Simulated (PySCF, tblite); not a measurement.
# C₄H₇PSe: geometry, infrared bands and NMR shifts

Wanted: the infrared bands and NMR shifts of C₄H₇PSe (`C#CC[P@H](C)=[Se]`), by calculation.

Programs: tblite 0.8.0 and PySCF 2.14.0, with density-fitted response routines of our own. Each step states its level of theory. These are calculated values for one molecule in the gas phase, unless marked as measured. Atoms count from 0, in the outputs and in this text.

## 1. Starting geometry

13 atoms, charge 0, multiplicity 1; geometry from: force field or distance geometry start.

Bonds of the start (Å): C0–C1 1.22, C1–C2 1.46, C2–P3 1.84, P3–C4 1.84, P3–Se5 2.07, C0–H6 1.07, C2–H7 1.12, C2–H8 1.11, P3–H9 1.42, C4–H10 1.11, C4–H11 1.11, C4–H12 1.12.

## 2. Optimising the geometry with GFN2-xTB

What the job is given:

```
{"job": {"kind": "relax", "xc": "GFN2-xTB", "basis": "xTB"}, "charge": 0, "multiplicity": 1}
C      2.548000     0.943000     0.744600
C      1.778300     0.204800     0.149600
C      0.858700    -0.688900    -0.548900
P     -0.740000     0.198900    -0.719200
C     -1.753700    -0.343300     0.717100
Se    -1.619100     0.379300    -2.587400
H      3.211400     1.618400     1.245400
H      1.266900    -0.934200    -1.559600
H      0.709800    -1.632700     0.022900
H     -0.440100     1.557800    -0.445500
H     -1.860400    -1.446300     0.633100
H     -1.229800    -0.046700     1.652100
H     -2.734300     0.190600     0.678100
```

The run is started by

```bash
$ OMP_NUM_THREADS=1 python probes_run.py task.json out
```

The driver reads the jobs from task.json and runs them one after another.

The program printed:

```text
step      E/eV     max force
  0    -483.50347    2.055
  1    -483.51258    4.913
  2    -483.63991    0.577
  3    -483.66286    0.534
  4    -483.69879    0.544
  5    -483.71113    0.380
  6    -483.72181    0.239
  7    -483.72898    0.226
  8    -483.73746    0.317
  9    -483.74312    0.240
 10    -483.74704    0.152
 11    -483.74949    0.127
 12    -483.75127    0.122
 13    -483.75246    0.083
 14    -483.75334    0.077
 15    -483.75437    0.095
 16    -483.75595    0.160
 17    -483.75812    0.185
 18    -483.76017    0.129
 19    -483.76146    0.074
 20    -483.76223    0.070
 21    -483.76296    0.087
 22    -483.76394    0.104
 23    -483.76503    0.093
 24    -483.76607    0.082
 25    -483.76702    0.078
 26    -483.76817    0.101
 27    -483.76978    0.136
 28    -483.77165    0.148
 29    -483.77313    0.112
 30    -483.77396    0.066
 31    -483.77443    0.065
 32    -483.77497    0.068
 33    -483.77571    0.098
 34    -483.77647    0.090
 35    -483.77705    0.055
 36    -483.77746    0.051
 37    -483.77787    0.057
 38    -483.77844    0.091
 39    -483.77909    0.094
 40    -483.77965    0.058
 41    -483.78018    0.074
 42    -483.78090    0.088
 43    -483.78205    0.129
 44    -483.78373    0.166
 45    -483.78559    0.139
 46    -483.78719    0.092
 47    -483.78846    0.089
 48    -483.78975    0.096
 49    -483.79127    0.114
 50    -483.79250    0.152
 51    -483.79409    0.116
 52    -483.79619    0.091
 53    -483.79962    0.156
 54    -483.80166    0.134
 55    -483.80395    0.094
 56    -483.80516    0.090
 57    -483.80632    0.090
 58    -483.80764    0.101
 59    -483.80913    0.097
 60    -483.81121    0.123
 61    -483.81352    0.096
 62    -483.81590    0.117
 63    -483.81722    0.113
 64    -483.81884    0.116
 65    -483.82042    0.078
 66    -483.82178    0.081
 67    -483.82267    0.103
 68    -483.82333    0.075
 69    -483.82389    0.064
 70    -483.82440    0.059
 71    -483.82479    0.052
 72    -483.82508    0.065
 73    -483.82535    0.054
 74    -483.82565    0.053
 75    -483.82599    0.060
 76    -483.82634    0.099
 77    -483.82667    0.118
 78    -483.82697    0.101
 79    -483.82723    0.059
 80    -483.82749    0.045
 81    -483.82771    0.037
 82    -483.82790    0.056
 83    -483.82806    0.041
 84    -483.82819    0.043
 85    -483.82829    0.023
 86    -483.82836    0.025
 87    -483.82844    0.024
 88    -483.82855    0.028
 89    -483.82869    0.031
 90    -483.82884    0.028
 91    -483.82901    0.033
 92    -483.82926    0.039
 93    -483.82972    0.062
 94    -483.83041    0.088
 95    -483.83113    0.086
 96    -483.83154    0.050
 97    -483.83168    0.028
 98    -483.83179    0.026
 99    -483.83188    0.026
100    -483.83211    0.023
101    -483.83225    0.028
102    -483.83241    0.029
103    -483.83248    0.026
104    -483.83255    0.026
105    -483.83263    0.027
106    -483.83271    0.022
107    -483.83276    0.018
108    -483.83280    0.021
109    -483.83283    0.015
110    -483.83286    0.017
111    -483.83288    0.008
```

Hardware: 1 thread of Arm Neoverse V1, shared host.

Step by step: (not every step is listed)

```
step  energy from step 0 (eV)  largest force (eV/Å)
   0                   0.0000                2.0546
   1                  -0.0091                4.9132
   2                  -0.1364                0.5771
   3                  -0.1594                0.5340
   4                  -0.1953                0.5436
   5                  -0.2077                0.3802
   6                  -0.2183                0.2385
   7                  -0.2255                0.2257
   8                  -0.2340                0.3169
  17                  -0.2547                0.1850
  26                  -0.2647                0.1011
  35                  -0.2736                0.0555
  44                  -0.2803                0.1655
  53                  -0.2962                0.1563
  62                  -0.3124                0.1167
  71                  -0.3213                0.0515
  80                  -0.3240                0.0445
  89                  -0.3252                0.0308
  98                  -0.3283                0.0257
 106                  -0.3292                0.0225
 107                  -0.3293                0.0177
 108                  -0.3293                0.0208
 109                  -0.3294                0.0147
 110                  -0.3294                0.0169
 111                  -0.3294                0.0083
```

Distances of close pairs at the start and the end, largest changes first:

```
  bond  before (Å)  after (Å)  change (Å)
C4–H12       1.117      1.089      -0.028
C4–H11       1.112      1.088      -0.024
 C0–C1       1.221      1.197      -0.024
 C0–H6       1.071      1.049      -0.022
 C2–H7       1.117      1.096      -0.022
C4–H10       1.111      1.091      -0.021
 C1–C2       1.460      1.440      -0.020
 P3–H9       1.418      1.399      -0.019
```

The next job starts from the end point, and lists it.

## 3. Harmonic vibrations with GFN2-xTB

What the job is given:

```
{"job": {"kind": "ir", "xc": "GFN2-xTB", "basis": "xTB"}, "charge": 0, "multiplicity": 1}
C      2.255416     0.663113     1.128926
C      1.664394     0.113772     0.244213
C      0.904475    -0.510474    -0.807540
P     -0.819694     0.150614    -0.874875
C     -1.501761    -0.094667     0.802123
Se    -1.966850    -0.596109    -2.441400
H      2.802238     1.127147     1.894308
H      1.363301    -0.330192    -1.785935
H      0.829014    -1.594168    -0.657491
H     -0.585997     1.529808    -0.889804
H     -1.681753    -1.161252     0.942594
H     -0.812454     0.273779     1.559316
H     -2.454718     0.429115     0.867836
```

The program printed:

```text
mode    cm-1     km/mol
  1      50.8      3.72
  2      92.9      3.81
  3     150.9      0.43
  4     160.4      1.06
  5     190.7      0.81
  6     223.0      0.69
  7     294.8      1.00
  8     359.0      2.88
  9     499.0     12.16
 10     632.5     20.62
 11     637.3     50.50
 12     680.8     11.24
 13     709.9     18.46
 14     737.4     41.58
 15     779.7     90.90
 16     858.2    158.16
 17     874.5    128.16
 18     934.8    148.55
 19     996.7     33.51
 20    1076.3      2.37
 21    1182.2     70.15
 22    1303.7     15.99
 23    1382.3      6.07
 24    1406.2      5.18
 25    1420.8      2.40
 26    2213.5    229.11
 27    2283.8     17.88
 28    2907.3      4.45
 29    2924.5      9.08
 30    2986.6      2.95
 31    2999.3      1.89
 32    3010.5      6.76
 33    3399.0     15.04
```

The strongest bands and the atoms that carry them (share of the mass-weighted mode):

| cm⁻¹ | km/mol | atoms |
| --- | --- | --- |
| 637 | 50.5 | H6 65 %, C0 10 % |
| 737 | 41.6 | H9 38 %, H11 15 %, C2 12 % |
| 780 | 90.9 | P3 31 %, C4 22 %, C2 14 %, H9 11 % |
| 858 | 158.2 | H12 32 %, H11 27 %, C4 16 % |
| 874 | 128.2 | H9 52 %, C2 17 % |
| 935 | 148.6 | H9 43 %, H10 20 %, C4 13 %, H11 11 % |
| 1182 | 70.2 | C2 33 %, H8 32 %, H7 30 % |
| 2214 | 229.1 | H9 97 % |

## 4. Shielding tensors: PBE0/pcSseg-1

The job, as its differences from that of step 3:

```diff
@@ -1,2 +1,2 @@
-{"job": {"kind": "ir", "xc": "GFN2-xTB", "basis": "xTB"}, "charge": 0, "multiplicity": 1}
+{"job": {"kind": "nmr", "xc": "PBE0", "basis": "pcSseg-1"}, "charge": 0, "multiplicity": 1}
 C      2.255416     0.663113     1.128926
```

Method: GIAO PBE0/pcSseg-1 NMR shielding, non-relativistic, gas phase.

The program printed:

```text
coarse grid: 51768 points
cycle   1  E = -2898.5357843367  dE = -2.249e-01  |g| = 7.505e-01  |ddm| = 3.656e+00
cycle   2  E = -2898.5151902838  dE =  2.059e-02  |g| = 5.680e-01  |ddm| = 1.733e+00
cycle   3  E = -2898.5769942023  dE = -6.180e-02  |g| = 3.046e-01  |ddm| = 1.309e+00
cycle   4  E = -2898.6008140178  dE = -2.382e-02  |g| = 8.027e-02  |ddm| = 4.365e-01
cycle   5  E = -2898.6020433117  dE = -1.229e-03  |g| = 3.538e-02  |ddm| = 7.422e-02
cycle   6  E = -2898.6023253097  dE = -2.820e-04  |g| = 5.536e-03  |ddm| = 3.266e-02
cycle   7  E = -2898.6023332134  dE = -7.904e-06  |g| = 1.604e-03  |ddm| = 1.156e-02
final grid: 107440 points
cycle   8  E = -2898.6023288662  dE =  6.500e-07  |g| = 2.328e-03  |ddm| = 7.252e-03
cycle   9  E = -2898.6023270324  dE =  1.834e-06  |g| = 3.559e-03  |ddm| = 9.332e-03
cycle  10  E = -2898.6023304105  dE = -3.378e-06  |g| = 2.701e-04  |ddm| = 5.527e-03
cycle  11  E = -2898.6023304284  dE = -1.784e-08  |g| = 4.356e-05  |ddm| = 3.398e-04
cycle  12  E = -2898.6023304290  dE = -6.034e-10  |g| = 6.915e-06  |ddm| = 8.145e-05
converged SCF energy = -2898.6023304290

GIAO shielding tensors (ppm)
atom      isotropic    diamagn.    paramagn.     s11        s22        s33       span
  0 C      106.131     257.593    -151.462     35.683     37.046    245.665    209.982
  1 C      105.478     263.558    -158.081      9.279     12.707    294.448    285.169
  2 C      156.848     255.454     -98.606    134.802    150.009    185.732     50.930
  3 P      313.129     963.735    -650.606    213.316    262.014    464.057    250.741
  4 C      165.880     255.810     -89.931    151.794    155.016    190.829     39.034
  5 Se    2159.447    2999.698    -840.252   2110.600   2136.842   2230.898    120.298
  6 H       29.922      34.001      -4.079     24.642     24.967     40.158     15.517
  7 H       28.614      27.907       0.707     22.900     29.588     33.354     10.454
  8 H       28.992      29.459      -0.467     24.744     29.543     32.688      7.944
  9 H       24.602      28.548      -3.946     19.958     22.226     31.622     11.664
 10 H       30.301      30.402      -0.101     27.286     28.180     35.437      8.151
 11 H       29.310      32.071      -2.761     23.260     28.654     36.016     12.756
 12 H       29.930      29.110       0.820     25.768     27.895     36.128     10.360
```

It took 22 s on 1 thread of Arm Neoverse V1, shared host; peak memory 0.82 GiB.

The references, computed at this level on geometries of the same kind, shield at (ppm): 1H TMS 31.72, 13C TMS 186.9, 31P H3PO4 318.4, 77Se Me2Se 1758. Their shielding less the atom's gives the shift. The references are single molecules in the gas phase, so shifts against H2O, NH3, PH3, H3PO4 or CFCl3 are not on the usual liquid scales and can be off by tens of ppm. Atoms listed in one row are averaged.

```
        atoms                                    environment  σ (ppm)  δ (ppm)
           C1                                  alkyne carbon    105.5     81.4
           C0                         terminal alkyne carbon    106.1     80.8
           C2                propargylic sp3 CH2 bonded to P    156.8     30.1
           C4                      methyl carbon bonded to P    165.9     21.0
           H9     hydrogen on a phosphorus bonded to 2 C, Se    24.60     7.12
           H7  hydrogen on a propargylic sp3 CH2 bonded to P    28.61     3.10
           H8  hydrogen on a propargylic sp3 CH2 bonded to P    28.99     2.73
H10, H11, H12        hydrogen on a methyl carbon bonded to P    29.85     1.87
           H6           hydrogen on a terminal alkyne carbon    29.92     1.79
           P3                phosphorus bonded to 2 C, Se, H    313.1      5.2
          Se5                           selenium bonded to P     2159     -401
```

Charges from the same density, by scheme (e):

| atoms | Mulliken | IAO | Hirshfeld | ESP fit |
| --- | --- | --- | --- | --- |
| C0 | -0.33 | -0.24 | -0.11 | -0.60 |
| C1 | 0.13 | -0.04 | -0.04 | 0.26 |
| C2 | -0.33 | -0.49 | -0.09 | -0.38 |
| P3 | 0.40 | 0.90 | 0.31 | 0.10 |
| C4 | -0.47 | -0.65 | -0.15 | -0.47 |
| Se5 | -0.44 | -0.56 | -0.32 | -0.32 |

Mayer bond orders: C0–C1 2.53, C1–C2 1.07, C2–P3 0.88, P3–C4 0.95, P3–Se5 1.56.

## 5. What came out

| quantity | value |
| --- | --- |
| strongest single infrared mode (GFN2-xTB) | 2214 cm⁻¹, 229 km/mol |
| zero-point energy (GFN2-xTB) | 57.7 kcal/mol |
| 13C shifts against TMS (PBE0/pcSseg-1) | 81.4, 80.8, 30.1, 21.0 ppm |
| 1H shifts against TMS (PBE0/pcSseg-1, means over atoms taken as alike) | 7.12, 3.10, 2.73, 1.87, 1.79 ppm |
| 31P shifts against H3PO4 (PBE0/pcSseg-1) | 5.2 ppm |
| 77Se shifts against Me2Se (PBE0/pcSseg-1) | -401 ppm |

**Reading.** Over 111 steps the energy fell by 0.329 eV; of the close pairs, C4–H12 changed most, 1.117 to 1.089 Å. All 33 modes are real, so the xTB geometry is a minimum. The strongest single mode, at 2214 cm⁻¹, moves mainly H9. GFN2-xTB is a fitted tight-binding method: band positions and strengths are rough. Its intensities can rank the bands wrongly. At PBE0/pcSseg-1: The widest tensor belongs to C1: span 285 ppm, with a paramagnetic part of -158 ppm. Spin-orbit coupling is left out, which matters for shieldings and couplings at and beside the heavy atoms.
